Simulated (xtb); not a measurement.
# InH2F (SMILES [H][In]([H])[F]), step by step, part 2 of 2

xtb 6.7.1. Earlier steps stand in the parts before.

### Step 4. InBH2BrClF: a geometry optimisation at GFN2-xTB (run 3)

.CHRG

```
0
```

.UHF

```
1
```

input.xyz

```xyz
7

In     0.06918     0.11733    -0.00019
H      1.75120    -0.07377     0.01358
H     -0.89144     1.50934    -0.01886
F     -0.92894    -1.55291     0.00546
Cl     0.58240    -4.11414     0.90214
B      2.22847    -4.24206     1.24299
Br     3.44422    -2.83525     0.99576
```

Launch:

```sh
$ xtb --opt tight --gfn2 -- input.xyz > input.out 2> xtb.err
```

The program printed:

```text
* xtb version 6.7.1
   ID    Z sym.   atoms
    1   49 In     1
    2    1 H      2, 3
    3    9 F      4
    4   17 Cl     5
    5    5 B      6
    6   35 Br     7

           -------------------------------------------------
          |                Calculation Setup                |
           -------------------------------------------------

          program call               : xtb --opt tight --gfn2 -- input.xyz
          coordinate file            : input.xyz
          omp threads                :                     1

molecular fragmentation (1/2 indicates fragments):
1111222
# atoms in fragment 1/2:     4     3
 fragment masses (1/2) :      135.83      126.17
CMA distance (Bohr)    :   8.025
constraining FC (au)   :  0.0500

           -------------------------------------------------
          |                 G F N 2 - x T B                 |
           -------------------------------------------------

      * Hamiltonian:
        H0-scaling (s, p, d)           1.850000    2.230000    2.230000
        zeta-weighting                 0.500000
      * Dispersion:
        s8                             2.700000
        a1                             0.520000
        a2                             5.000000
        s9                             5.000000
      * Repulsion:
        kExp                           1.500000    1.000000
        rExp                           1.000000
      * Coulomb:
        alpha                          2.000000
        third order                    shell-resolved
        anisotropic                    true
        a3                             3.000000
        a5                             4.000000
        cn-shift                       1.200000
        cn-exp                         4.000000
        max-rad                        5.000000

          ...................................................
          :                      SETUP                      :
          :.................................................:
          :  # basis functions                  40          :
          :  # atomic orbitals                  37          :
          :  # shells                           15          :
          :  # electrons                        29          :
          :  max. iterations                   250          :
          :  Hamiltonian                  GFN2-xTB          :
          :  restarted?                      false          :
          :  GBSA solvation                  false          :
          :  PC potential                    false          :
          :  electronic temp.          300.0000000     K    :
          :  accuracy                    1.0000000          :
          :  -> integral cutoff          0.2500000E+02      :
          :  -> integral neglect         0.1000000E-07      :
          :  -> SCF convergence          0.1000000E-05 Eh   :
          :  -> wf. convergence          0.1000000E-03 e    :
          :  Broyden damping             0.4000000          :
          :  net charge                          0          :
          :  unpaired electrons                  1          :
          ...................................................

 iter      E             dE          RMSdq      gap      omega  full diag
   1    -16.1109061 -0.161109E+02  0.111E+01    1.97       0.0  T
   2    -13.3820627  0.272884E+01  0.229E+01    0.60       1.0  T
   3    -16.7178776 -0.333581E+01  0.199E+01    1.20       1.0  T
[... 22 lines of this table left out ...]
  26    -16.8586077  0.220933E-09  0.568E-04    1.53      66.5  T

   *** convergence criteria satisfied after 26 iterations ***

         #    Occupation            Energy/Eh            Energy/eV
      -------------------------------------------------------------
         1        2.0000           -1.0691928             -29.0942
       ...           ...                  ...                  ...
         9        2.0000           -0.4599912             -12.5170
        10        2.0000           -0.4593690             -12.5001
        11        2.0000           -0.4562810             -12.4160
[... 8 lines of this table left out ...]
        20                         -0.0922777              -2.5110
       ...                                ...                  ...
        37                          0.7621628              20.7395
      -------------------------------------------------------------
                  HL-Gap            0.0561110 Eh            1.5269 eV
             Fermi-level           -0.3413363 Eh           -9.2882 eV

 SCC (total)                   0 d,  0 h,  0 min,  0.008 sec
 SCC setup                      ...        0 min,  0.000 sec (  1.014%)
 Dispersion                     ...        0 min,  0.000 sec (  0.359%)
 classical contributions        ...        0 min,  0.000 sec (  0.163%)
 integral evaluation            ...        0 min,  0.001 sec ( 15.006%)
 iterations                     ...        0 min,  0.005 sec ( 65.051%)
 molecular gradient             ...        0 min,  0.001 sec ( 17.178%)
 printout                       ...        0 min,  0.000 sec (  1.108%)

[... 3 lines left out ...]
         :: total energy             -16.830592463872 Eh    ::
[... 67 lines left out ...]
 * total energy  :   -16.8305925 Eh     change       -0.2473541E-09 Eh
[... 50 lines left out ...]
 * total energy  :   -16.8350681 Eh     change       -0.1826397E-02 Eh
[... 50 lines left out ...]
 * total energy  :   -16.8400665 Eh     change       -0.1455095E-03 Eh
[... 50 lines left out ...]
 * total energy  :   -16.8442127 Eh     change       -0.8359966E-03 Eh
[... 50 lines left out ...]
 * total energy  :   -16.8472739 Eh     change       -0.5961427E-03 Eh
[... 50 lines left out ...]
 * total energy  :   -16.8480582 Eh     change       -0.3362293E-03 Eh
[... 50 lines left out ...]
 * total energy  :   -16.8484198 Eh     change       -0.8760103E-04 Eh
[... 61 lines left out ...]
 * total energy  :   -16.8507496 Eh     change       -0.2081275E-02 Eh
[... 50 lines left out ...]
 * total energy  :   -16.8569431 Eh     change       -0.1862878E-02 Eh
[... 50 lines left out ...]
 * total energy  :   -16.8588257 Eh     change       -0.6653626E-03 Eh
[... 50 lines left out ...]
 * total energy  :   -16.8593977 Eh     change       -0.1528528E-03 Eh
[... 50 lines left out ...]
 * total energy  :   -16.8597887 Eh     change       -0.1119167E-03 Eh
[... 50 lines left out ...]
 * total energy  :   -16.8598902 Eh     change       -0.3110392E-04 Eh
[... 50 lines left out ...]
 * total energy  :   -16.8600016 Eh     change       -0.3233771E-04 Eh
[... 61 lines left out ...]
 * total energy  :   -16.8600319 Eh     change       -0.2490508E-05 Eh
[... 50 lines left out ...]
 * total energy  :   -16.8600678 Eh     change       -0.8193722E-05 Eh
[... 52 lines left out ...]
 * total energy  :   -16.8600808 Eh     change       -0.3734776E-05 Eh
[... 61 lines left out ...]
 * total energy  :   -16.8603845 Eh     change       -0.6476370E-05 Eh
[... 56 lines left out ...]
 * total energy  :   -16.8604035 Eh     change       -0.6180707E-05 Eh
[... 55 lines left out ...]
 * total energy  :   -16.8604209 Eh     change       -0.5947300E-05 Eh
[... 56 lines left out ...]
 * total energy  :   -16.8604464 Eh     change       -0.1064788E-04 Eh
[... 50 lines left out ...]
 * total energy  :   -16.8606750 Eh     change       -0.2624450E-03 Eh
[... 50 lines left out ...]
 * total energy  :   -16.8608788 Eh     change       -0.7355877E-04 Eh
[... 50 lines left out ...]
 * total energy  :   -16.8610191 Eh     change       -0.3844162E-04 Eh
[... 50 lines left out ...]
 * total energy  :   -16.8611572 Eh     change       -0.5968867E-04 Eh
[... 50 lines left out ...]
 * total energy  :   -16.8612687 Eh     change       -0.3258598E-04 Eh
[... 61 lines left out ...]
 * total energy  :   -16.8616206 Eh     change       -0.1449379E-03 Eh
[... 50 lines left out ...]
 * total energy  :   -16.8618404 Eh     change       -0.4208449E-04 Eh
[... 50 lines left out ...]
 * total energy  :   -16.8619428 Eh     change       -0.3694381E-04 Eh
[... 50 lines left out ...]
 * total energy  :   -16.8621107 Eh     change       -0.8020249E-04 Eh
[... 50 lines left out ...]
 * total energy  :   -16.8622960 Eh     change       -0.5564521E-04 Eh
[... 50 lines left out ...]
 * total energy  :   -16.8624615 Eh     change       -0.5653117E-04 Eh
[... 50 lines left out ...]
 * total energy  :   -16.8625330 Eh     change       -0.1632044E-04 Eh
[... 38 lines left out ...]
   *** GEOMETRY OPTIMIZATION CONVERGED AFTER 173 ITERATIONS ***
[... 53 lines left out ...]
          |                Final Singlepoint                |
[... 30 lines left out ...]
   *** convergence criteria satisfied after 3 iterations ***
[... 16 lines left out ...]
 SCC (total)                   0 d,  0 h,  0 min,  0.008 sec
 SCC setup                      ...        0 min,  0.000 sec (  0.644%)
 Dispersion                     ...        0 min,  0.000 sec (  0.197%)
 classical contributions        ...        0 min,  0.000 sec (  0.083%)
 integral evaluation            ...        0 min,  0.001 sec ( 18.673%)
 iterations                     ...        0 min,  0.002 sec ( 25.033%)
 molecular gradient             ...        0 min,  0.004 sec ( 51.520%)
 printout                       ...        0 min,  0.000 sec (  3.463%)

         :::::::::::::::::::::::::::::::::::::::::::::::::::::
         ::                     SUMMARY                     ::
         :::::::::::::::::::::::::::::::::::::::::::::::::::::
         :: total energy             -16.862536059153 Eh    ::
         :: gradient norm              0.000272565098 Eh/a0 ::
         :: HOMO-LUMO gap              1.729122552096 eV    ::
         ::.................................................::
         :: SCC energy               -16.893329098996 Eh    ::
         :: -> isotropic ES            0.065730118282 Eh    ::
         :: -> anisotropic ES         -0.001488894407 Eh    ::
         :: -> anisotropic XC         -0.011717302802 Eh    ::
         :: -> dispersion             -0.006195471160 Eh    ::
         :: repulsion energy           0.030793039842 Eh    ::
         :: add. restraining           0.000000000000 Eh    ::
         :: total charge               0.000000000000 e     ::
         :::::::::::::::::::::::::::::::::::::::::::::::::::::

           -------------------------------------------------
          |                Property Printout                |
           -------------------------------------------------

    * Orbital Energies and Occupations

         #    Occupation            Energy/Eh            Energy/eV
      -------------------------------------------------------------
         1        2.0000           -1.1163546             -30.3776
       ...           ...                  ...                  ...
         3        2.0000           -0.7451382             -20.2762
         4        2.0000           -0.5832421             -15.8708
         5        2.0000           -0.5614774             -15.2786
[... 20 lines of this table left out ...]
        26                         -0.0327058              -0.8900
       ...                                ...                  ...
        37                          0.8838953              24.0520
      -------------------------------------------------------------
                  HL-Gap            0.0635441 Eh            1.7291 eV
             Fermi-level           -0.3658022 Eh           -9.9540 eV

     #   Z          covCN         q      C6AA      α(0)
     1  49 In       3.296     0.186   274.433    31.256
     2   1 H        0.909    -0.030     3.635     2.982
     3   1 H        0.909    -0.047     4.035     3.142
     4   9 F        0.687    -0.391    13.426     4.326
     5  17 Cl       1.708     0.028    98.392    15.176
     6   5 B        1.676     0.300    35.739    12.598
     7  35 Br       1.073    -0.046   186.279    22.006

 Mol. C6AA /au·bohr⁶  :       2840.398655
 Mol. C8AA /au·bohr⁸  :     191956.850666
 Mol. α(0) /au        :         91.486672

Wiberg/Mayer (AO) data.
largest (>0.10) Wiberg bond orders for each atom

 ---------------------------------------------------------------------------
     #   Z sym  total        # sym  WBO       # sym  WBO       # sym  WBO
 ---------------------------------------------------------------------------
     1  49 In   2.898 --     4 F    0.940     2 H    0.735     3 H    0.734
                             5 Cl   0.372
     2   1 H    0.999 --     1 In   0.735     3 H    0.182
     3   1 H    0.998 --     1 In   0.734     2 H    0.182
     4   9 F    1.072 --     1 In   0.940
     5  17 Cl   1.668 --     6 B    1.195     1 In   0.372
     6   5 B    2.597 --     7 Br   1.343     5 Cl   1.195
     7  35 Br   1.474 --     6 B    1.343
 ---------------------------------------------------------------------------

Topologies differ in total number of bonds
Writing topology from bond orders to xtbtopo.mol

molecular dipole:
                 x           y           z       tot (Debye)
 q only:        0.494      -1.768       0.589
   full:        0.152      -0.909       1.522       4.521
molecular quadrupole (traceless):
                xx          xy          yy          xz          yz          zz
 q only:       -6.839      -1.653      14.286       0.795      -2.248      -7.447
  q+dip:       -3.483       3.089       6.695       5.214      -9.519      -3.212
   full:       -5.208       3.187      10.047       6.239     -10.839      -4.839

           -------------------------------------------------
          |                Geometry Summary                 |
           -------------------------------------------------

      molecular mass/u    :      261.9998647
   center of mass at/Å    :        1.0133690      -1.7660441       0.1502148
  moments of inertia/u·Å² :        0.2296966E+03   0.7382553E+03   0.8493545E+03
rotational constants/cm⁻¹ :        0.7339088E-01   0.2283442E-01   0.1984758E-01

 * 5 selected distances

     #   Z          #   Z                                           value/Å
     1  49 In       2   1 H                                       1.6823648
     1  49 In       3   1 H                                       1.6839042
     1  49 In       4   9 F                                       1.9657887 (max)
     5  17 Cl       6   5 B                                       1.6776322 (min)
     6   5 B        7  35 Br                                      1.8533645

 * 4 distinct bonds (by element types)

   Z      Z             #   av. dist./Å        max./Å        min./Å
   5 B   17 Cl          1     1.6776322     1.6776322     1.6776322
   5 B   35 Br          1     1.8533645     1.8533645     1.8533645
   1 H   49 In          2     1.6831345     1.6839042     1.6823648
   9 F   49 In          1     1.9657887     1.9657887     1.9657887

optimized geometry written to: xtbopt.xyz

           -------------------------------------------------
          | TOTAL ENERGY              -16.862536059153 Eh   |
          | GRADIENT NORM               0.000272565098 Eh/α |
          | HOMO-LUMO GAP               1.729122552096 eV   |
           -------------------------------------------------

------------------------------------------------------------------------
------------------------------------------------------------------------
 total:
 * wall-time:     0 d,  0 h,  0 min,  0.830 sec
 *  cpu-time:     0 d,  0 h,  0 min,  0.825 sec
 * ratio c/w:     0.993 speedup
 SCF:
 * wall-time:     0 d,  0 h,  0 min,  0.008 sec
 *  cpu-time:     0 d,  0 h,  0 min,  0.008 sec
 * ratio c/w:     0.996 speedup
 ANC optimizer:
 * wall-time:     0 d,  0 h,  0 min,  0.813 sec
 *  cpu-time:     0 d,  0 h,  0 min,  0.807 sec
 * ratio c/w:     0.993 speedup
```

Standard error:

```text
normal termination of xtb
```

It also wrote xtbopt.xyz:

```text
7
 energy: -16.862536059153 gnorm: 0.000272565098 xtb: 6.7.1
In           1.09236371341754       -0.44655583331800        0.92649230528105
H            2.66678952136948       -0.63678117864623        0.36493338497085
H            0.54058689175099        0.22366508622135        2.36936410968179
F           -0.29510993466788       -0.47746290959296       -0.46573112415375
Cl           0.24006453111969       -2.89457995841350        1.38395852198113
B            0.38637328922294       -3.71655965896333       -0.07116777378010
Br           1.62402198778440       -3.24318554728681       -1.36696942397847
```

Run time: 0.86 s. Hardware: 1 thread of Intel Xeon 6975P-C (Granite Rapids), shared host.

Step by step:

| step | energy from the first frame kept (eV) |
| --- | --- |
| 0 | 0.0000 |
| 7 | -0.2536 |
| 14 | -0.4661 |
| 21 | -0.5485 |
| 28 | -0.7734 |
| 35 | -0.7964 |
| 42 | -0.8011 |
| 49 | -0.8025 |
| 56 | -0.8028 |
| 63 | -0.8031 |
| 70 | -0.8036 |
| 77 | -0.8042 |
| 84 | -0.8049 |
| 91 | -0.8055 |
| 98 | -0.8062 |
| 105 | -0.8070 |
| 112 | -0.8081 |
| 119 | -0.8096 |
| 126 | -0.8109 |
| 133 | -0.8121 |
| 140 | -0.8241 |
| 147 | -0.8329 |
| 154 | -0.8492 |
| 161 | -0.8577 |
| 168 | -0.8681 |
| 172 | -0.8692 |

After the run. Bond lengths: In1–F4 1.966 Å, In1–Cl5 2.632 Å, Cl5–B6 1.678 Å, B6–Br7 1.853 Å, In1–H2 1.682 Å, In1–H3 1.684 Å. Angles: F4–In1–Cl5 83.1°, In1–Cl5–B6 106.1°, Cl5–B6–Br7 122.7°, H2–In1–F4 115.0°, H2–In1–Cl5 104.8°, H3–In1–F4 112.4°, H3–In1–Cl5 96.6°, H2–In1–H3 129.6°.

### Step 5. What came out

The summary covers parts 1 to 2.

| quantity | value |
| --- | --- |
| run 1, GFN2-xTB: total energy at the end | -6.97901 Eh |
| run 1, GFN2-xTB: dipole moment | 3.33 D |
| run 1, GFN2-xTB: HOMO energy | -12.09 eV |
| run 1, GFN2-xTB: LUMO energy | -7.72 eV |
| run 1, GFN2-xTB: HOMO–LUMO gap | 4.36 eV |
| run 1, GFN2-xTB: dispersion energy | -2.53 kJ/mol |
| run 1, GFN2-xTB: mean polarisability (D4 model) | 41.2 bohr³ |
| BBrCl: total energy at the end | -9.84168 Eh |
| BBrCl: dipole moment | 2.67 D |
| BBrCl: HOMO energy (partly filled) | -9.09 eV |
| BBrCl: LUMO energy | -7.46 eV |
| BBrCl: dispersion energy | -4.80 kJ/mol |
| BBrCl: mean polarisability (D4 model) | 50.3 bohr³ |
| InBH2BrClF: total energy at the end | -16.86254 Eh |
| InBH2BrClF: dipole moment | 4.52 D |
| InBH2BrClF: HOMO energy (partly filled) | -9.96 eV |
| InBH2BrClF: LUMO energy | -8.23 eV |
| InBH2BrClF: dispersion energy | -16.27 kJ/mol |
| InBH2BrClF: mean polarisability (D4 model) | 91.5 bohr³ |

What this shows: Mulliken charges (run 1, GFN2-xTB) run from -0.33 on F4 to +0.33 on In1. The optimisation (InBH2BrClF) took 173 steps and changed the energy by -0.869 eV. Mulliken charges (InBH2BrClF) run from -0.39 on F4 to +0.30 on B6.
